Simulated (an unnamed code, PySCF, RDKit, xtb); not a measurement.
# Solving C2H5Ga, step by step, part 2 of 2

Task: start from the formula C2H5Ga, draw up candidate structures, narrow them down in stages, and characterise the one that lies lowest at 298.15 K.

xtb, the unnamed code and PySCF; isolated molecules.

## 11. Free energies and the winner

Energies in kcal/mol from c591a; G adds the thermal terms to the CCSD(T)/def2-TZVP energy. The columns left of the relaxed level are at the tight-binding geometries.

```csv
label,SMILES,spin,GFN2-xTB,HF/STO-3G,r2SCAN-D4/def2-SVP,PBE0-D4/def2-TZVP,HF/def2-TZVP,MP2/def2-TZVP,CCSD(T)/def2-TZVP,G,share at equilibrium,T1
c591a,C[CH2][Ga],singlet,0.0,0.0,0.0,0.0,0.0,0.0,0.0,0.0,100.0 %,0.012
c631,C=[CH][GaH2],singlet,31.0,6.9,14.3,18.2,13.0,13.7,14.2,9.5,< 0.1 %,0.013
c880a,[CH2-][Ga+][CH3],singlet,45.5,52.2,37.6,29.7,37.7,23.7,27.2,23.0,< 0.1 %,0.015
```

Lowest found: c591a, `C[CH2][Ga]`, a singlet of point group Cs. Bond lengths: C1–C2 1.529 Å, C2–Ga3 2.045 Å, C1–H4 1.095 Å, C1–H5 1.095 Å, C1–H6 1.095 Å, C2–H7 1.099 Å, C2–H8 1.099 Å. Some angles: C1–C2–Ga3 112.5°, C1–C2–H7 110.6°, C1–C2–H8 110.6°, Ga3–C2–H7 108.6°, Ga3–C2–H8 108.6°, C2–C1–H4 111.8°, C2–C1–H5 111.8°, C2–C1–H6 112.8°, H7–C2–H8 105.8°, H4–C1–H5 106.7°.

```xyz
8

C    -0.7942    1.1884    0.3219
C     0.5316    0.8436    0.9999
Ga    0.3140    0.4685    2.9986
H    -1.5220    0.3752    0.4133
H    -1.2585    2.0767    0.7631
H    -0.6834    1.3913   -0.7484
H     0.9901   -0.0352    0.5260
H     1.2536    1.6620    0.8737
```

## 12. Density, orbitals and dipole (PBE0/def2-TZVPD)

Contents of input.yaml:

```yaml
crystal:
  periodic: [false, false, false]
  atoms:
    - {symbol: C, position_ang: [-0.794238, 1.188387, 0.321918]}
    - {symbol: C, position_ang: [0.531635, 0.843615, 0.999867]}
    - {symbol: Ga, position_ang: [0.314014, 0.468513, 2.998595]}
    - {symbol: H, position_ang: [-1.522001, 0.375180, 0.413343]}
    - {symbol: H, position_ang: [-1.258472, 2.076735, 0.763117]}
    - {symbol: H, position_ang: [-0.683443, 1.391278, -0.748369]}
    - {symbol: H, position_ang: [0.990074, -0.035199, 0.526034]}
    - {symbol: H, position_ang: [1.253642, 1.662048, 0.873674]}
basis:
  gaussian: {orbitals: def2-TZVPD}
total_charge: 0
hamiltonian: {xc: {name: PBE0}}
output: {forces: true, orbitals: {seedname: orbitals}}
```

Command:

```console
$ dft run input.yaml --threads 2 --pin off --max-ram 4350MiB --events-out events.jsonl --progress --plain --runs-dir runs
```

The program printed, cut to the lines that bear on the results:

```text
Warning: RAYON_NUM_THREADS=2 ignored (pool sized by the plan → 2); use --threads N
Functional definition: PBE0
  name "PBE0"
[...]
1027 factors; their error is unknown
[...]
mean field -54524.13271601 eV, -2003.7249195289 hartree, gradient 2.0e-5 eV, S^2 0.000000; 0 other end points of the search recorded, 0 dependent functions left out
[...]
reference -54524.13275092 eV, -2003.7249208116 hartree; 24, 24 occupied and 149, 149 virtual orbitals, 1027 factors
Total energy: -54524.13275092 eV, -2003.7249208116 hartree
Atom 0 at    -0.794238     1.188387     0.321918 Å, force    -0.001659    -0.000225     0.003050 eV/Å
Atom 1 at     0.531635     0.843615     0.999867 Å, force    -0.004974     0.000778     0.001807 eV/Å
Atom 2 at     0.314014     0.468513     2.998595 Å, force     0.007859    -0.000383    -0.004724 eV/Å
Atom 3 at    -1.522001     0.375180     0.413343 Å, force    -0.001664    -0.000470    -0.003021 eV/Å
Atom 4 at    -1.258472     2.076735     0.763117 Å, force    -0.001221     0.002106    -0.002548 eV/Å
Atom 5 at    -0.683443     1.391278    -0.748369 Å, force     0.000267     0.000486    -0.003435 eV/Å
Atom 6 at     0.990074    -0.035199     0.526034 Å, force     0.000230    -0.005003     0.003614 eV/Å
Atom 7 at     1.253642     1.662048     0.873674 Å, force     0.001163     0.002711     0.005256 eV/Å
Dipole moment:     0.041687     0.017558    -0.117801 e Å
```

It took 16 s on 2 threads of AMD EPYC (Zen 3), shared host; peak memory 0.37 GiB.

## 13. Frequencies after a tight-binding relaxation (GFN2-xTB)

Contents of start.xyz:

```xyz
8
c591a
C     -0.794238     1.188387     0.321918
C      0.531635     0.843615     0.999867
Ga     0.314014     0.468513     2.998595
H     -1.522001     0.375180     0.413343
H     -1.258472     2.076735     0.763117
H     -0.683443     1.391278    -0.748369
H      0.990074    -0.035199     0.526034
H      1.253642     1.662048     0.873674
```

Command:

```console
$ xtb start.xyz --gfn 2 --ohess tight
```

The program printed, cut to the lines that bear on the results:

```text
* xtb version 6.7.1
[...]
          :  # basis functions                  23          :
[...]
          :  # electrons                        16          :
[...]
          :  Hamiltonian                  GFN2-xTB          :
[...]
          :  net charge                          0          :
          :  unpaired electrons                  0          :
[...]
   *** convergence criteria satisfied after 11 iterations ***
[...]
   *** GEOMETRY OPTIMIZATION CONVERGED AFTER 8 ITERATIONS ***
[...]
   *** convergence criteria satisfied after 3 iterations ***
[...]
         ::                     SUMMARY                     ::
         :::::::::::::::::::::::::::::::::::::::::::::::::::::
         :: total energy              -7.991072840204 Eh    ::
         :: gradient norm              0.000043414368 Eh/a0 ::
         :: HOMO-LUMO gap              3.647174810901 eV    ::
         ::.................................................::
         :: SCC energy                -8.084890878425 Eh    ::
         :: -> isotropic ES            0.012538361609 Eh    ::
         :: -> anisotropic ES          0.004336338438 Eh    ::
         :: -> anisotropic XC          0.003294195982 Eh    ::
         :: -> dispersion             -0.003684310970 Eh    ::
         :: repulsion energy           0.093818038221 Eh    ::
         :: add. restraining           0.000000000000 Eh    ::
         :: total charge               0.000000000000 e     ::
         :::::::::::::::::::::::::::::::::::::::::::::::::::::
[...]
         8        2.0000           -0.3084202              -8.3925 (HOMO)
         9                         -0.1743890              -4.7454 (LUMO)
[...]
     #   Z          covCN         q      C6AA      α(0)
     1   6 C        3.756    -0.081    22.109     6.704
     2   6 C        3.628    -0.220    25.388     7.258
     3  31 Ga       0.820     0.261   322.872    45.964
     4   1 H        0.924     0.011     2.868     2.648
     5   1 H        0.924     0.011     2.868     2.648
     6   1 H        0.924     0.013     2.837     2.634
     7   1 H        0.923     0.002     3.019     2.717
     8   1 H        0.923     0.002     3.019     2.717
[...]
          | TOTAL ENERGY               -7.991072840204 Eh   |
          | TOTAL ENTHALPY             -7.924137950534 Eh   |
          | TOTAL FREE ENERGY          -7.958646420068 Eh   |
          | GRADIENT NORM               0.000043427191 Eh/α |
[...]
```

## 14. Electronic excitations (TD-B3LYP/def2-SVPD)

An in-house driver calls PySCF's response routines at TD-B3LYP/def2-SVPD; it has no typed input.

The program printed:

```text
coarse grid: 30136 points
cycle   1  E = -2003.7322990341  dE = -5.010e-01  |g| = 5.999e-01  |ddm| = 3.253e+00
cycle   2  E = -2003.6294719338  dE =  1.028e-01  |g| = 8.804e-01  |ddm| = 1.570e+00
cycle   3  E = -2003.8068333103  dE = -1.774e-01  |g| = 5.712e-02  |ddm| = 9.697e-01
cycle   4  E = -2003.8075175878  dE = -6.843e-04  |g| = 3.119e-02  |ddm| = 1.084e-01
cycle   5  E = -2003.8076935128  dE = -1.759e-04  |g| = 3.470e-03  |ddm| = 3.208e-02
cycle   6  E = -2003.8076964093  dE = -2.896e-06  |g| = 4.603e-04  |ddm| = 7.724e-03
final grid: 62568 points
cycle   7  E = -2003.8077078748  dE = -3.753e-08  |g| = 4.816e-04  |ddm| = 3.603e-03
cycle   8  E = -2003.8077078486  dE =  2.619e-08  |g| = 6.029e-04  |ddm| = 1.771e-03
cycle   9  E = -2003.8077079583  dE = -1.097e-07  |g| = 6.840e-05  |ddm| = 8.595e-04
cycle  10  E = -2003.8077079600  dE = -1.703e-09  |g| = 1.241e-05  |ddm| = 1.248e-04
cycle  11  E = -2003.8077079600  dE = -3.411e-11  |g| = 2.207e-06  |ddm| = 1.627e-05
converged SCF energy = -2003.8077079600

Static polarisability (au): isotropic 66.557, principal 57.383 60.989 81.299

Singlet excitations
state   eV       nm        f      main configurations
  1   2.8210    439.5   0.03598   H->L 0.99
  2   2.8457    435.7   0.04014   H->L+1 0.99
  3   4.9781    249.1   0.00488   H->L+2 0.99
  4   5.6773    218.4   0.41506   H->L+3 0.97
  5   6.1098    202.9   0.03736   H->L+4 0.97
  6   6.4016    193.7   0.00077   H->L+5 0.76, H->L+6 0.23
  7   6.4735    191.5   0.00089   H->L+7 0.99
  8   6.6489    186.5   0.00013   H->L+8 0.94

Triplet excitations (Tamm-Dancoff, eV): 2.0310 2.0599 4.6616
```

The roots found:

```csv
excited state,energy (eV),strength
1,2.821,0.0360
2,2.846,0.0401
3,4.978,0.0049
4,5.677,0.4151
5,6.110,0.0374
6,6.402,0.0008
7,6.473,0.0009
8,6.649,0.0001
```

## 15. NMR shieldings (GIAO PBE0/pcSseg-1)

An in-house driver calls PySCF's response routines at GIAO PBE0/pcSseg-1; it has no typed input.

The program printed:

```text
coarse grid: 30136 points
cycle   1  E = -2003.3890560937  dE = -5.369e-01  |g| = 9.360e-01  |ddm| = 2.473e+00
cycle   2  E = -2003.3072763140  dE =  8.178e-02  |g| = 1.107e+00  |ddm| = 1.302e+00
cycle   3  E = -2003.4803374599  dE = -1.731e-01  |g| = 9.304e-02  |ddm| = 8.309e-01
cycle   4  E = -2003.4821659701  dE = -1.829e-03  |g| = 4.215e-02  |ddm| = 1.236e-01
cycle   5  E = -2003.4825266526  dE = -3.607e-04  |g| = 4.098e-03  |ddm| = 3.454e-02
cycle   6  E = -2003.4825298902  dE = -3.238e-06  |g| = 5.913e-04  |ddm| = 5.427e-03
final grid: 62568 points
cycle   7  E = -2003.4825461086  dE = -7.677e-08  |g| = 3.153e-04  |ddm| = 1.456e-03
cycle   8  E = -2003.4825461219  dE = -1.329e-08  |g| = 2.444e-04  |ddm| = 7.067e-04
cycle   9  E = -2003.4825461395  dE = -1.759e-08  |g| = 6.462e-05  |ddm| = 3.248e-04
cycle  10  E = -2003.4825461405  dE = -1.054e-09  |g| = 6.058e-06  |ddm| = 6.021e-05
cycle  11  E = -2003.4825461405  dE = -8.640e-12  |g| = 2.470e-06  |ddm| = 8.037e-06
converged SCF energy = -2003.4825461405

GIAO shielding tensors (ppm)
atom      isotropic    diamagn.    paramagn.     s11        s22        s33       span
  0 C      184.350     245.731     -61.381    175.942    185.481    191.627     15.685
  1 C      131.324     249.927    -118.603     86.667    119.931    187.373    100.706
  2 Ga     733.820    2635.345   -1901.525   -305.026   -113.901   2620.386   2925.412
  3 H       30.704      30.119       0.585     26.801     28.825     36.487      9.686
  4 H       30.703      28.998       1.705     26.802     28.826     36.480      9.678
  5 H       30.390      29.806       0.584     25.851     28.094     37.225     11.374
  6 H       31.668      31.312       0.356     28.853     31.995     34.158      5.305
  7 H       31.671      30.177       1.494     28.854     31.996     34.164      5.309
```

Isotropic shieldings, averaged over atoms that the bond graph makes equivalent (absolute, not shifts):

| atoms | shielding (ppm) |
| --- | --- |
| C1 | 184.3 |
| C2 | 131.3 |
| Ga3 | 733.8 |
| H4, H5, H6 | 30.60 |
| H7, H8 | 31.67 |

## 16. The cation at the same geometry (PBE0/def2-TZVPD)

Changes to input.yaml since step 12:

```diff
@@ -12,5 +12,9 @@
 basis:
-  gaussian: {orbitals: def2-TZVPD}
-total_charge: 0
-hamiltonian: {xc: {name: PBE0}}
-output: {forces: true, orbitals: {seedname: orbitals}}
+  gaussian:
+    orbitals: def2-TZVPD
+total_charge: 1
+hamiltonian:
+  xc: pbe0
+magnetization:
+  spin_polarized: true
+  initial_magnetization: 1
```

Command:

```console
$ dft run input.yaml --threads 2 --pin off --max-ram 4350MiB --events-out events.jsonl --progress --plain --runs-dir runs
```

The program printed:

```text
Warning: RAYON_NUM_THREADS=2 ignored (pool sized by the plan → 2); use --threads N
[... 2 set-up lines as earlier in the session ...]
  parameter a = 0.25
  parameter kappa = 0.804
  parameter beta = 0.06672455060314922
  exchange = (1 - a)*pbe_x(kappa = kappa, mu = beta*pi^2/3) + a*exact_x
  correlation = pbe_c(beta = beta)
1027 factors; their error is unknown
mean field evaluation 1: about -54494.5594 eV, gradient 6.5e1 eV
mean field evaluation 2: about -54345.3684 eV, gradient 1.4e2 eV
mean field evaluation 4: about -54516.2373 eV, gradient 9.7e0 eV
mean field evaluation 8: about -54516.5121 eV, gradient 1.1e-1 eV
mean field evaluation 16: about -54516.6671 eV, gradient 3.3e-3 eV
mean field -54516.66709657 eV, -2003.4505630749 hartree, gradient 1.1e-5 eV, S^2 0.759360; 0 other end points of the search recorded, 0 dependent functions left out
reference -54516.66712428 eV, -2003.4505640930 hartree; 24, 23 occupied and 149, 150 virtual orbitals, 1027 factors
Total energy: -54516.66712428 eV, -2003.4505640930 hartree
```

Wall time 17 s (2 threads of AMD EPYC (Zen 3), shared host); peak memory 0.46 GiB.

Difference from the parent: 7.47 eV.

## 17. The anion at the same geometry (PBE0/def2-TZVPD)

Contents of input.yaml:

```yaml
crystal:
  periodic: [false, false, false]
  atoms:
    - symbol: C
      position_ang: [-0.794238, 1.188387, 0.321918]
    - symbol: C
      position_ang: [0.531635, 0.843615, 0.999867]
    - symbol: Ga
      position_ang: [0.314014, 0.468513, 2.998595]
    - symbol: H
      position_ang: [-1.522001, 0.375180, 0.413343]
    - symbol: H
      position_ang: [-1.258472, 2.076735, 0.763117]
    - symbol: H
      position_ang: [-0.683443, 1.391278, -0.748369]
    - symbol: H
      position_ang: [0.990074, -0.035199, 0.526034]
    - symbol: H
      position_ang: [1.253642, 1.662048, 0.873674]
basis:
  gaussian:
    orbitals: def2-TZVPD
total_charge: -1
magnetization:
  spin_polarized: true
  initial_magnetization: 1
hamiltonian:
  xc: pbe0
scf:
  lower_state_search: "off"
```

Command:

```console
$ dft run input.yaml --threads 2 --pin off --max-ram 4350MiB --events-out events.jsonl --progress --plain --runs-dir runs
```

The program printed, cut to the lines that bear on the results:

```text
Warning: RAYON_NUM_THREADS=2 ignored (pool sized by the plan → 2); use --threads N
[... 2 set-up lines as earlier in the session ...]
[...]
1027 factors; their error is unknown
[...]
mean field -54523.96738103 eV, -2003.7188435804 hartree, gradient 6.3e-6 eV, S^2 0.755819; 0 other end points of the search recorded, 0 dependent functions left out
reference -54523.96741830 eV, -2003.7188449499 hartree; 25, 24 occupied and 148, 149 virtual orbitals, 1027 factors
Total energy: -54523.96741830 eV, -2003.7188449499 hartree
Checks for a lower state left out: stability, starts, cluster_reference, orbital_swaps, neighbouring_geometries, increment
```

Run time: 18 s. Hardware: 2 threads of AMD EPYC (Zen 3), shared host; peak memory 0.43 GiB.

Parent less the species with the added electron: -0.17 eV. The extra electron isn't bound at this geometry, so the number measures the basis, not the molecule.

## 18. The triplet at the same geometry (PBE0/def2-TZVPD)

Contents of input.yaml:

```yaml
crystal:
  periodic: [false, false, false]
  atoms:
    - {symbol: C, position_ang: [-0.794238, 1.188387, 0.321918]}
    - {symbol: C, position_ang: [0.531635, 0.843615, 0.999867]}
    - {symbol: Ga, position_ang: [0.314014, 0.468513, 2.998595]}
    - {symbol: H, position_ang: [-1.522001, 0.375180, 0.413343]}
    - {symbol: H, position_ang: [-1.258472, 2.076735, 0.763117]}
    - {symbol: H, position_ang: [-0.683443, 1.391278, -0.748369]}
    - {symbol: H, position_ang: [0.990074, -0.035199, 0.526034]}
    - {symbol: H, position_ang: [1.253642, 1.662048, 0.873674]}
basis:
  gaussian:
    orbitals: def2-TZVPD
hamiltonian:
  xc: {name: PBE0}
magnetization:
  spin_polarized: true
  initial_magnetization: 2
```

Command:

```console
$ dft run input.yaml --threads 2 --pin off --max-ram 4350MiB --events-out events.jsonl --progress --plain --runs-dir runs
```

The program printed, cut to the lines that bear on the results:

```text
Warning: RAYON_NUM_THREADS=2 ignored (pool sized by the plan → 2); use --threads N
[... 7 set-up lines as earlier in the session ...]
1027 factors; their error is unknown
mean field evaluation 1: about -54510.7813 eV, gradient 4.7e1 eV
mean field evaluation 2: about -54466.0710 eV, gradient 9.1e1 eV
mean field evaluation 4: about -54521.9352 eV, gradient 3.6e0 eV
mean field evaluation 8: about -54522.0178 eV, gradient 1.3e-1 eV
mean field evaluation 16: about -54522.1705 eV, gradient 2.6e-4 eV
mean field evaluation 32: about -54522.1705 eV, gradient 1.7e-6 eV
mean field -54522.17045616 eV, -2003.6528078095 hartree, gradient 3.1e-6 eV, S^2 2.006145; 3 other end points of the search recorded, 0 dependent functions left out
reference -54522.17049403 eV, -2003.6528092009 hartree; 25, 23 occupied and 148, 150 virtual orbitals, 1027 factors
Total energy: -54522.17049403 eV, -2003.6528092009 hartree
```

Run time: 81 s. Hardware: 2 threads of AMD EPYC (Zen 3), shared host; peak memory 0.69 GiB.

It lies 1.96 eV above the singlet.

## 19. Stability of the closed-shell solution (PBE0/def2-SVP)

Contents of mol.xyz:

```xyz
8

C     -0.794238     1.188387     0.321918
C      0.531635     0.843615     0.999867
Ga     0.314014     0.468513     2.998595
H     -1.522001     0.375180     0.413343
H     -1.258472     2.076735     0.763117
H     -0.683443     1.391278    -0.748369
H      0.990074    -0.035199     0.526034
H      1.253642     1.662048     0.873674
```

Contents of run.py:

```python
from pyscf import gto, dft

mol = gto.M(
    atom='mol.xyz',
    verbose=3,
    basis='def2-svp',
    max_memory=3100,
)

mf = dft.RKS(mol)
mf.xc = 'pbe0'
mf = mf.density_fit(auxbasis='def2-universal-jkfit')
mf.max_cycle = 100
mf.grids.level = 3
mf.kernel()
if not mf.converged:
    mf = mf.newton().run(mf.mo_coeff, mf.mo_occ)

etot = mf.e_tot
print('E(%s) = %.9f' % ('PBE0', etot))
mo_i, mo_e, stable_i, stable_e = mf.stability(internal=True, external=True, return_status=True)
print('stable: internal', stable_i, 'external', stable_e)
```

Command:

```console
$ OMP_NUM_THREADS=2 python run.py
```

The program printed:

```text
converged SCF energy = -2003.39254464671
E(PBE0) = -2003.392544647
<class 'pyscf.df.df_jk.DFRKS'> wavefunction is stable in the internal stability analysis
<class 'pyscf.df.df_jk.DFRKS'> wavefunction is stable in the real -> complex stability analysis
<class 'pyscf.df.df_jk.DFRKS'> wavefunction is stable in the RHF/RKS -> UHF/UKS stability analysis
stable: internal True external True
```

## 20. Results

What follows sums up all 2 parts.

| quantity | value |
| --- | --- |
| lowest structure found | C[CH2][Ga], singlet, Cs |
| next finalist | C=[CH][GaH2], singlet, 9.5 kcal/mol higher in G |
| share at equilibrium, among the finalists | 100.0 % |
| funnel | 16 starts, 11 minima at GFN2-xTB, 8 screening runs, 3 relaxed, 3 ranked |
| harmonic wavenumbers, lowest and highest (PBE0-D4/def2-TZVP) | 130 and 3087 cm⁻¹ |
| rotational constants, same geometry | 0.9934, 0.1203, 0.1117 cm⁻¹ |
| dipole moment (PBE0/def2-TZVPD) | 0.61 D |
| HOMO energy (PBE0/def2-TZVPD) | -5.45 eV |
| LUMO energy (PBE0/def2-TZVPD) | -1.38 eV |
| HOMO–LUMO gap (PBE0/def2-TZVPD) | 4.07 eV |
| lowest excitation (TD-B3LYP/def2-SVPD) | 2.82 eV (f = 0.036) |
| strongest of the states computed, same level | 5.68 eV (f = 0.415) |
| lowest triplet excitation, same level, Tamm-Dancoff | 2.03 eV |
| vertical ionisation energy | 7.47 eV |
| vertical electron affinity | -0.17 eV (unbound: the value depends on the basis) |
| vertical triplet less singlet | +1.96 eV |

In words: The lowest structure found is `C[CH2][Ga]`. The margin of 9.5 kcal/mol over the next finalist is beyond the usual error of the last level; it says nothing of structures that weren't ranked. GFN2-xTB, HF/STO-3G, r2SCAN-D4/def2-SVP, PBE0-D4/def2-TZVP, HF/def2-TZVP and MP2/def2-TZVP already put its bonding pattern lowest among the structures in one piece. The search is not exhaustive (a finite list of starts, one conformer a finalist), so a lower isomer can't be ruled out. Patterns outside the rules of the enumeration were met only by chance. The lowest isomer need not be the one that is made and kept in a bottle, which depends on barriers.
